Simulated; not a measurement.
# MoIr4: what a guessed cell relaxes into, part 4 of 4

Aim: relax a trial structure of MoIr4 and see where it ends.

DFT PBE, scalar-relativistic, plane waves, PAW. Earlier steps stand in the parts before.

## (6) Variant: xc_grid 2, xc revpbe, ecutwfc left out

The input, input.yaml:

```yaml
crystal:
  lattice:
    - [4.5006877944, 0.0, 0.0]
    - [0.0, 4.5006877944, 0.0]
    - [0.0, 0.0, 4.5006877944]
  atoms:
    - { symbol: Mo, position: [0.0, 0.0, 0.0] }
    - { symbol: Ir, position: [0.2950525279, 0.2950525279, 0.2950525279] }
    - { symbol: Ir, position: [0.7049474721, 0.7049474721, 0.2950525279] }
    - { symbol: Ir, position: [0.7049474721, 0.2950525279, 0.7049474721] }
    - { symbol: Ir, position: [0.2950525279, 0.7049474721, 0.7049474721] }
basis:
  xc_grid: 2
kpoints:
  mp_grid: { grid: [8, 8, 8] }
hamiltonian:
  xc: revpbe
scf:
  occupations: { method: gaussian, width: 0.1 }
output:
  forces: true
  eigenvalues: true
  stress: true
```

Started as:

```sh
dft run input.yaml --threads 1 --pin off --max-ram 2560MiB --backend cpu --events-out ev --progress --plain --runs-dir out
```

Standard output, cut to the lines that bear on the results:

```text
Warning: RAYON_NUM_THREADS=1 ignored (pool sized by the plan → 1); use --threads N
[...]
Pseudopotentials: kind: paw
Pseudopotential: Mo, paw, valence charge 14, recommended cutoff 420 eV (normal), Mo.paw
Pseudopotential: Ir, paw, valence charge 17, recommended cutoff 420 eV (normal), Ir.paw
Functional definition: revPBE
[...]
Crystal: 5 atoms, lattice volume = 91.167 Å³
[...]
  atom   2  Ir    -0.01140914    -0.01140914    -0.01140914
  atom   3  Ir     0.01140914     0.01140914    -0.01140914
  atom   4  Ir     0.01140914    -0.01140914     0.01140914
  atom   5  Ir    -0.01140914     0.01140914     0.01140914
[...]
--- Stress (GPa, compression-positive) ---
        2.193398       0.000000      -0.000000
        0.000000       2.193398       0.000000
       -0.000000       0.000000       2.193398
  P = ⅓ Tr σ = 2.1934 GPa (21.934 kbar)
--- Band table (eV; the first three rows and the last of 35) ---
[...]
```

Wall time 9.3 s (1 thread of Arm Neoverse V2, shared host); peak memory 0.38 GiB.

| run | ending | energy change | pressure (GPa) | gap (eV) | force (eV/Å) | cycles | time |
| --- | --- | --- | --- | --- | --- | --- | --- |
| step 5 | converged | - | 0.0 | 0.00 | 0.01 | - | 55 s |
| variant | converged | not comparable | 2.2 | 0.00 | 0.02 | 7 | 9.3 s |

A change of functional puts the total energy on another scale; the pressure goes from 0.0 to 2.2 GPa. At this fixed cell a higher pressure means that this functional prefers a larger volume than the reference.

## (7) Results

What follows sums up all 4 parts. Changes of volume or cell count from the first structure of part 1.

| quantity | value |
| --- | --- |
| symmetry at the end (tolerance 0.05 Å) | space group P-43m (No. 215) |
| conventional cell | a = 4.501 Å, b = 4.501 Å, c = 4.501 Å, α = 90.00°, β = 90.00°, γ = 90.00° |
| volume | 18.23 Å³/atom |
| energy over the elements | +1.19 eV/atom |
| gap on the mesh | none (metal) |

The space group P-43m (No. 215) is kept, and the volume per atom grows by 13.5 % from the first guess. The formation energy is positive, so the separate elements lie lower. No finished test with a distortion of lower symmetry is shown, so the end may be a saddle point. The runs treat Ir without spin-orbit coupling. Where forces pass 15 eV/Å atoms stand far too close, the PAW spheres overlap strongly and those numbers are rough. Other magnetic orders were not searched.
